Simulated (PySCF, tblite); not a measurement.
# PH₃O₄: metal-cation adducts, part 4 of 4

tblite 0.8.0 and PySCF 2.14.0. Atoms count from 0. The steps go on from the part before.

## (25) Single point (H₃NaO₄P+): wB97X-D3(BJ)/def2-TZVP

Geometry: PBE0-D3(BJ)/def2-SVP.

The job: settings as JSON, then the geometry in Å.

```
{"job": {"kind": "sp", "xc": "wB97X", "basis": "def2-TZVP", "d3": "d3bj", "grid": 2}, "charge": 1, "multiplicity": 1}
O     -1.220521     1.259916     0.667821
P     -0.275983     0.230247     0.137149
O     -0.854379    -0.839347    -0.877110
O      0.948511     0.843295    -0.672432
O      0.252851    -0.654814     1.339390
H     -0.924382    -0.552215    -1.798993
H      1.245217     1.715433    -0.376903
H      0.789743    -1.422851     1.093806
Na    -2.629271     1.962489     2.050234
```

The program printed:

```text
coarse grid: 9456 points
cycle   1  E = -806.3073257296  dE =  1.328e+00  |g| = 1.172e+00  |ddm| = 2.481e+00
cycle   2  E = -806.3040451769  dE =  3.281e-03  |g| = 1.238e+00  |ddm| = 1.142e+00
cycle   3  E = -806.5441680484  dE = -2.401e-01  |g| = 1.080e-01  |ddm| = 6.057e-01
cycle   4  E = -806.5457001343  dE = -1.532e-03  |g| = 5.544e-02  |ddm| = 7.239e-02
cycle   5  E = -806.5462095363  dE = -5.094e-04  |g| = 7.105e-03  |ddm| = 3.092e-02
cycle   6  E = -806.5462215352  dE = -1.200e-05  |g| = 1.195e-03  |ddm| = 7.692e-03
cycle   7  E = -806.5462219456  dE = -4.104e-07  |g| = 4.387e-04  |ddm| = 1.675e-03
final grid: 84192 points
cycle   8  E = -806.5627046042  dE = -5.151e-05  |g| = 5.710e-03  |ddm| = 1.768e-02
cycle   9  E = -806.5627047988  dE = -1.946e-07  |g| = 5.416e-03  |ddm| = 4.629e-03
cycle  10  E = -806.5627091199  dE = -4.321e-06  |g| = 6.709e-04  |ddm| = 2.439e-03
cycle  11  E = -806.5627091889  dE = -6.900e-08  |g| = 2.665e-04  |ddm| = 4.770e-04
cycle  12  E = -806.5627092013  dE = -1.232e-08  |g| = 7.415e-05  |ddm| = 1.546e-04
cycle  13  E = -806.5627092024  dE = -1.143e-09  |g| = 1.598e-05  |ddm| = 4.931e-05
converged SCF energy = -806.5627092024
```

Run time: 21 s. Hardware: 1 thread of Arm Neoverse N1, shared host; peak memory 0.9 GiB.

## (26) Relaxing the molecule with GFN2-xTB

This step treats H3NaO4P+, `O=P(O)(O)O.[Na+]`.

The job: settings as JSON, then the geometry in Å.

```
{"job": {"kind": "relax", "xc": "GFN2-xTB", "basis": "xTB"}, "charge": 1, "multiplicity": 1}
O     -1.075200     1.061200     0.545000
P     -0.105200     0.111800     0.023900
O     -0.603900    -0.962100    -1.034300
O      1.181300     0.745100    -0.709900
O      0.586300    -0.857300     1.149200
H     -1.324300    -0.562900    -1.592900
H      1.413200     1.590000    -0.311500
H     -0.033300    -1.088500     1.828700
Na    -0.014600    -3.132600    -1.967400
```

The program printed:

```text
step      E/eV     max force
  0    -552.53437    2.633
  1    -552.66690    0.562
  2    -552.68870    0.479
  3    -552.70528    0.567
  4    -552.74181    0.995
  5    -552.81053    1.277
  6    -552.88951    1.465
  7    -552.96026    0.826
  8    -553.00594    1.043
  9    -553.05460    1.140
 10    -553.10671    1.585
 11    -553.15363    0.793
 12    -553.19592    0.536
 13    -553.22471    0.743
 14    -553.28527    1.177
 15    -553.34281    1.278
 16    -553.41295    0.882
 17    -553.45882    0.740
 18    -553.48471    0.677
 19    -553.51600    0.468
 20    -553.52961    0.656
 21    -553.53991    0.466
 22    -553.54812    0.262
 23    -553.55456    0.177
 24    -553.55725    0.151
 25    -553.55993    0.105
 26    -553.56143    0.112
 27    -553.56272    0.096
 28    -553.56435    0.153
 29    -553.56666    0.188
 30    -553.56876    0.148
 31    -553.57000    0.097
 32    -553.57073    0.101
 33    -553.57158    0.106
 34    -553.57322    0.148
 35    -553.57615    0.207
 36    -553.58057    0.240
 37    -553.58586    0.257
 38    -553.59099    0.208
 39    -553.59428    0.243
 40    -553.59677    0.175
 41    -553.59825    0.312
 42    -553.60053    0.112
 43    -553.60170    0.088
 44    -553.60247    0.076
 45    -553.60305    0.052
 46    -553.60337    0.034
 47    -553.60352    0.033
 48    -553.60361    0.034
 49    -553.60375    0.028
 50    -553.60398    0.035
 51    -553.60429    0.050
 52    -553.60463    0.063
 53    -553.60495    0.064
 54    -553.60524    0.054
 55    -553.60555    0.054
 56    -553.60589    0.044
 57    -553.60616    0.037
 58    -553.60633    0.041
 59    -553.60646    0.034
 60    -553.60655    0.025
 61    -553.60662    0.025
 62    -553.60669    0.024
 63    -553.60679    0.030
 64    -553.60692    0.035
 65    -553.60701    0.023
 66    -553.60705    0.012
 67    -553.60706    0.011
 68    -553.60707    0.010
 69    -553.60709    0.014
 70    -553.60712    0.016
 71    -553.60715    0.013
 72    -553.60717    0.005
```

Along the way: (not every step is listed)

```tsv
step	energy from step 0 (eV)	largest force (eV/Å)
0	0.0000	2.6334
1	-0.1325	0.5616
2	-0.1543	0.4789
3	-0.1709	0.5674
4	-0.2074	0.9954
5	-0.2762	1.2774
6	-0.3551	1.4654
7	-0.4259	0.8260
8	-0.4716	1.0434
13	-0.6903	0.7425
18	-0.9503	0.6773
23	-1.0202	0.1765
28	-1.0300	0.1526
33	-1.0372	0.1057
38	-1.0566	0.2081
43	-1.0673	0.0881
48	-1.0692	0.0341
53	-1.0706	0.0639
58	-1.0720	0.0407
63	-1.0724	0.0302
67	-1.0727	0.0113
68	-1.0727	0.0102
69	-1.0727	0.0136
70	-1.0728	0.0163
71	-1.0728	0.0134
72	-1.0728	0.0052
```

Distances of close pairs at the start and the end, largest changes first:

```tsv
bond	before (Å)	after (Å)	change (Å)
O3–Na8	4.248	2.377	-1.871
O4–Na8	3.905	2.373	-1.532
P1–Na8	3.808	2.663	-1.145
O2–Na8	2.435	2.377	-0.058
P1–O4	1.638	1.605	-0.034
O2–H5	0.995	0.963	-0.032
P1–O2	1.588	1.604	+0.016
O4–H7	0.948	0.963	+0.015
```

The final coordinates are the input of the step that follows.

## (27) Vibrational analysis with GFN2-xTB

The job: settings as JSON, then the geometry in Å.

```
{"job": {"kind": "ir", "xc": "GFN2-xTB", "basis": "xTB"}, "charge": 1, "multiplicity": 1}
O     -0.889034     1.091523     0.578881
P     -0.200092    -0.017831    -0.046694
O     -0.930825    -0.774194    -1.258254
O      1.225925     0.265048    -0.725975
O      0.182799    -1.280531     0.866508
H     -1.785390    -0.368383    -1.440054
H      1.469326     1.191518    -0.622809
H     -0.115299    -1.141849     1.772019
Na     1.066911    -2.060667    -1.192839
```

The program printed:

```text
mode    cm-1     km/mol
  1      50.3      0.57
  2      50.4      0.57
  3     184.3     36.47
  4     193.4      0.03
  5     287.2     14.14
  6     287.7     12.92
  7     366.7    196.21
  8     367.9    196.19
  9     407.8      0.15
 10     425.4    148.08
 11     425.6    147.79
 12     783.6      4.69
 13     816.7    402.19
 14     817.3    401.82
 15     890.4    125.76
 16     890.7    126.47
 17     965.4    319.24
 18    1325.6    391.83
 19    3484.2    120.71
 20    3485.1    121.36
 21    3487.2    110.14
ZPE 119.584  H(298)-E 144.332  G(298)-E 37.273 kJ/mol  S 359.08 J/(mol K)
```

Which atoms move in the most intense modes:

```tsv
cm⁻¹	km/mol	atoms
367	196.2	H5 45 %, H7 41 %
368	196.2	H6 58 %, H7 17 %, H5 13 %
425	148.1	O3 23 %, P1 20 %, O2 19 %, O0 18 %
426	147.8	O4 24 %, P1 20 %, O2 18 %, O0 18 %
817	402.2	P1 43 %, O4 26 %, O3 24 %
817	401.8	P1 43 %, O2 34 %
965	319.2	H6 24 %, H7 24 %, H5 24 %
1326	391.8	O0 57 %, P1 40 %
```

## (28) Geometry optimisation at PBE0-D3(BJ)/def2-SVP

This step treats H3NaO4P+, `O=P(O)(O)O.[Na+]`.

Settings changed since step 27:

```diff
@@ -1,2 +1,2 @@
-{"job": {"kind": "ir", "xc": "GFN2-xTB", "basis": "xTB"}, "charge": 1, "multiplicity": 1}
+{"job": {"xc": "PBE0", "basis": "def2-SVP", "d3": "d3bj", "grid": 1, "kind": "geom"}, "charge": 1, "multiplicity": 1}
 O     -0.889034     1.091523     0.578881
```

The program printed:

```text
step   0  E = -805.33670441  max force = 0.014350
step   1  E = -805.34213667  max force = 0.003909
step   2  E = -805.34261247  max force = 0.001791
step   3  E = -805.34263321  max force = 0.000727
step   4  E = -805.34266739  max force = 0.000903
step   5  E = -805.34266387  max force = 0.001785
step   6  E = -805.34268642  max force = 0.000421
step   7  E = -805.34270516  max force = 0.000553
step   8  E = -805.34275246  max force = 0.000970
step   9  E = -805.34273020  max force = 0.002990
step  10  E = -805.34277769  max force = 0.000853
step  11  E = -805.34282691  max force = 0.000858
step  12  E = -805.34293671  max force = 0.001604
step  13  E = -805.34290147  max force = 0.003411
step  14  E = -805.34298311  max force = 0.000849
step  15  E = -805.34305823  max force = 0.001139
step  16  E = -805.34325639  max force = 0.001690
step  17  E = -805.34354918  max force = 0.002464
step  18  E = -805.34379138  max force = 0.002195
step  19  E = -805.34384763  max force = 0.000952
step  20  E = -805.34388512  max force = 0.000766
step  21  E = -805.34389669  max force = 0.000944
step  22  E = -805.34392172  max force = 0.000716
step  23  E = -805.34393227  max force = 0.000299
optimisation converged
```

It took 2.7 min on 1 thread of Arm Neoverse N1, shared host; peak memory 0.53 GiB.

Step by step:

```tsv
step	energy from step 0 (eV)	largest force component (eV/Å)
0	0.0000	0.7379
1	-0.1478	0.2010
2	-0.1608	0.0921
3	-0.1613	0.0374
4	-0.1623	0.0464
5	-0.1622	0.0918
6	-0.1628	0.0216
7	-0.1633	0.0284
8	-0.1646	0.0499
9	-0.1640	0.1538
10	-0.1653	0.0439
11	-0.1666	0.0441
12	-0.1696	0.0825
13	-0.1686	0.1754
14	-0.1709	0.0437
15	-0.1729	0.0586
16	-0.1783	0.0869
17	-0.1863	0.1267
18	-0.1928	0.1129
19	-0.1944	0.0490
20	-0.1954	0.0394
21	-0.1957	0.0485
22	-0.1964	0.0368
23	-0.1967	0.0154
```

Distances of close pairs at the start and the end, largest changes first:

```tsv
bond	before (Å)	after (Å)	change (Å)
P1–Na8	2.663	2.868	+0.205
O3–Na8	2.377	2.516	+0.139
O2–Na8	2.377	2.492	+0.115
O4–Na8	2.373	2.457	+0.084
P1–O4	1.605	1.622	+0.017
P1–O2	1.604	1.620	+0.016
P1–O3	1.605	1.618	+0.014
O0–P1	1.448	1.458	+0.010
```

The end geometry stands in the next job.

```tsv
at the end point	value
rotational constants (GHz, main isotopes)	4.650, 1.998, 1.996
```

## (29) Single point (H₃NaO₄P+): wB97X-D3(BJ)/def2-TZVP

Geometry: PBE0-D3(BJ)/def2-SVP.

The job: settings as JSON, then the geometry in Å.

```
{"job": {"kind": "sp", "xc": "wB97X", "basis": "def2-TZVP", "d3": "d3bj", "grid": 2}, "charge": 1, "multiplicity": 1}
O     -0.910332     1.186194     0.676122
P     -0.246379     0.071322     0.011793
O     -1.048190    -0.832019    -1.067980
O      1.074265     0.336207    -0.885185
O      0.344370    -1.159469     0.886972
H     -1.739778    -0.361708    -1.559971
H      1.592688     1.114397    -0.625703
H     -0.097055    -1.295737     1.740379
Na     1.056470    -2.154285    -1.244167
```

The program printed:

```text
coarse grid: 9456 points
cycle   1  E = -806.2869271065  dE =  1.383e+00  |g| = 1.160e+00  |ddm| = 2.472e+00
cycle   2  E = -806.2540288046  dE =  3.290e-02  |g| = 1.305e+00  |ddm| = 1.301e+00
cycle   3  E = -806.5260073418  dE = -2.720e-01  |g| = 1.468e-01  |ddm| = 7.058e-01
cycle   4  E = -806.5291199757  dE = -3.113e-03  |g| = 6.284e-02  |ddm| = 9.571e-02
cycle   5  E = -806.5297949277  dE = -6.750e-04  |g| = 6.947e-03  |ddm| = 3.547e-02
cycle   6  E = -806.5298069054  dE = -1.198e-05  |g| = 1.401e-03  |ddm| = 6.713e-03
cycle   7  E = -806.5298075102  dE = -6.048e-07  |g| = 3.617e-04  |ddm| = 1.772e-03
final grid: 84192 points
cycle   8  E = -806.5428168015  dE = -6.924e-05  |g| = 4.904e-03  |ddm| = 1.925e-02
cycle   9  E = -806.5428170443  dE = -2.428e-07  |g| = 4.516e-03  |ddm| = 4.257e-03
cycle  10  E = -806.5428200243  dE = -2.980e-06  |g| = 8.048e-04  |ddm| = 2.349e-03
cycle  11  E = -806.5428201222  dE = -9.785e-08  |g| = 3.215e-04  |ddm| = 5.698e-04
cycle  12  E = -806.5428201393  dE = -1.713e-08  |g| = 7.945e-05  |ddm| = 1.767e-04
cycle  13  E = -806.5428201405  dE = -1.229e-09  |g| = 1.542e-05  |ddm| = 4.931e-05
converged SCF energy = -806.5428201405
```

It took 20 s on 1 thread of Arm Neoverse N1, shared host; peak memory 0.88 GiB.

## (30) Metal-cation adducts: wB97X-D3(BJ)/def2-TZVP

This step combines the energies above: geometries from PBE0-D3(BJ)/def2-SVP, zero-point and thermal terms from GFN2-xTB.

The job: settings as JSON, then the geometry in Å.

```
{"job": {"kind": "mc", "partners": ["Cu+", "Ga+", "Na+"], "geom": {"xc": "PBE0", "basis": "def2-SVP", "d3": "d3bj", "grid": 1}, "level": {"xc": "wB97X", "basis": "def2-TZVP", "d3": "d3bj"}}, "charge": 0, "multiplicity": 1}
O     -1.091406     1.067270     0.550291
P     -0.094466     0.103100     0.046921
O     -0.621359    -0.954499    -1.037473
O      1.183839     0.730508    -0.689322
O      0.589561    -0.853445     1.137844
H     -1.313344    -0.561219    -1.584149
H      1.412756     1.584134    -0.300458
H     -0.044760    -1.097467     1.823687
```

Output (the driver's rows laid out field by field):

```text
metal-cation adducts, wB97X-D3(BJ)/def2-TZVP // PBE0-D3(BJ)/def2-SVP

row 1
  formula                 CuH3O4P
  charge                  1
  multiplicity            1
  smiles                  O=P(O)(O)O.[Cu+]
  kept                    yes
  pieces                  1
  point_group             C1
  partner                 Cu+
  start_atom              0
  bound_to                0 O 1.878
  nearest                 0 O 1.878
  parent_bonds_kept       yes
  faults                  thermal_terms_from_another_structure
  electronic              254.42
  enthalpy                254.08
  free_energy             222.82
  partner_charge          0.835

row 2
  formula                 CuH3O4P
  charge                  1
  multiplicity            1
  smiles                  O=P(O)(O)O.[Cu+]
  kept                    yes
  pieces                  1
  point_group             C3
  partner                 Cu+
  start_atom              2
  bound_to                1 P 2.672
  nearest                 3 O 2.294
  parent_bonds_kept       yes
  faults                  thermal_terms_from_another_structure
  electronic              160.58
  enthalpy                161.23
  free_energy             125.37
  partner_charge          0.86

row 3
  formula                 GaH3O4P
  charge                  1
  multiplicity            1
  smiles                  O=P(O)(O)O.[Ga+]
  kept                    yes
  pieces                  1
  point_group             C3
  partner                 Ga+
  start_atom              0
  bound_to                0 O 1.996
  nearest                 0 O 1.996
  parent_bonds_kept       yes
  electronic              192.63
  enthalpy                192.82
  free_energy             162.08
  partner_charge          0.672

row 4
  formula                 GaH3O4P
  charge                  1
  multiplicity            1
  smiles                  O=P(O)(O)O.[Ga+]
  kept                    yes
  pieces                  2
  point_group             C3v
  partner                 Ga+
  start_atom              2
  nearest                 2 O 2.653
  parent_bonds_kept       yes
  electronic              105.03
  enthalpy                104.79
  free_energy             70.47
  partner_charge          0.748

row 5
  formula                 H3NaO4P
  charge                  1
  multiplicity            1
  smiles                  O=P(O)(O)O.[Na+]
  kept                    yes
  pieces                  1
  point_group             C1
  partner                 Na+
  start_atom              0
  bound_to                0 O 2.095
  nearest                 0 O 2.095
  parent_bonds_kept       yes
  faults                  thermal_terms_from_another_structure
  electronic              168.49
  enthalpy                167.64
  free_energy             138.2
  partner_charge          0.935

row 6
  formula                 H3NaO4P
  charge                  1
  multiplicity            1
  smiles                  O=P(O)(O)O.[Na+]
  kept                    yes
  pieces                  1
  point_group             C1
  partner                 Na+
  start_atom              2
  bound_to                1 P 2.868; 2 O 2.492; 3 O 2.516; 4 O 2.457
  nearest                 4 O 2.457
  parent_bonds_kept       yes
  electronic              116.27
  enthalpy                117.05
  free_energy             88.72
  partner_charge          0.919
```

Wall time 14 min (1 thread of Arm Neoverse N1, shared host); peak memory 0.88 GiB.

Some single points behind these values are not shown above.

Energy given off on binding (kJ/mol, gas phase, 298 K for the thermal columns):

```tsv
partner	nearest atom	electronic	enthalpy	free energy
Cu+ at O0	O0, 1.88 Å	254.4	254.1	222.8
Cu+ at O3	O3, 2.29 Å	160.6	161.2	125.4
Ga+ at O0	O0, 2.00 Å	192.6	192.8	162.1
Ga+ at O2	O2, 2.65 Å	105.0	104.8	70.5
Na+ at O0	O0, 2.10 Å	168.5	167.6	138.2
Na+ at O4	O4, 2.46 Å	116.3	117.0	88.7
```

The driver flags rows whose values are rough: thermal terms taken from another structure (Cu+, Na+).

## (31) Summary of results

The summary covers parts 1 to 4.

| quantity | value |
| --- | --- |
| strongest single infrared mode (GFN2-xTB) | 1270 cm⁻¹, 476 km/mol |
| zero-point energy (GFN2-xTB) | 28.5 kcal/mol |
| point group | C3 |
| rotational constants (main isotopes) | 4.47, 4.43, 4.41 GHz |
| binding enthalpy (−ΔH), Cu+ at O0 (wB97X-D3(BJ)/def2-TZVP) | 254.1 kJ/mol |
| binding enthalpy (−ΔH), Cu+ at O3 (wB97X-D3(BJ)/def2-TZVP) | 161.2 kJ/mol |
| binding enthalpy (−ΔH), Ga+ at O0 (wB97X-D3(BJ)/def2-TZVP) | 192.8 kJ/mol |
| binding enthalpy (−ΔH), Ga+ at O2 (wB97X-D3(BJ)/def2-TZVP) | 104.8 kJ/mol |
| binding enthalpy (−ΔH), Na+ at O0 (wB97X-D3(BJ)/def2-TZVP) | 167.6 kJ/mol |
| binding enthalpy (−ΔH), Na+ at O4 (wB97X-D3(BJ)/def2-TZVP) | 117.0 kJ/mol |

In words: All 18 modes are real, so the xTB geometry is a minimum. The strongest single mode, at 1270 cm⁻¹, moves mainly O0 and P1. GFN2-xTB is a fitted tight-binding method: band positions and strengths are rough. Its intensities can rank the bands wrongly. Relaxing lowered the energy by 0.043 eV in 6 steps; the close pair that moved most is P1–O4, from 1.588 to 1.604 Å (PBE0/def2-SVP). Steps that list no spin-orbit terms leave them out, which matters at and beside the heavy atoms. At wB97X-D3(BJ)/def2-TZVP the binding enthalpy (−ΔH) runs from 104.8 kJ/mol (Ga+ at O2) to 254.1 kJ/mol (Cu+ at O0). The driver flags rows whose values are rough: thermal terms taken from another structure (Cu+, Na+).
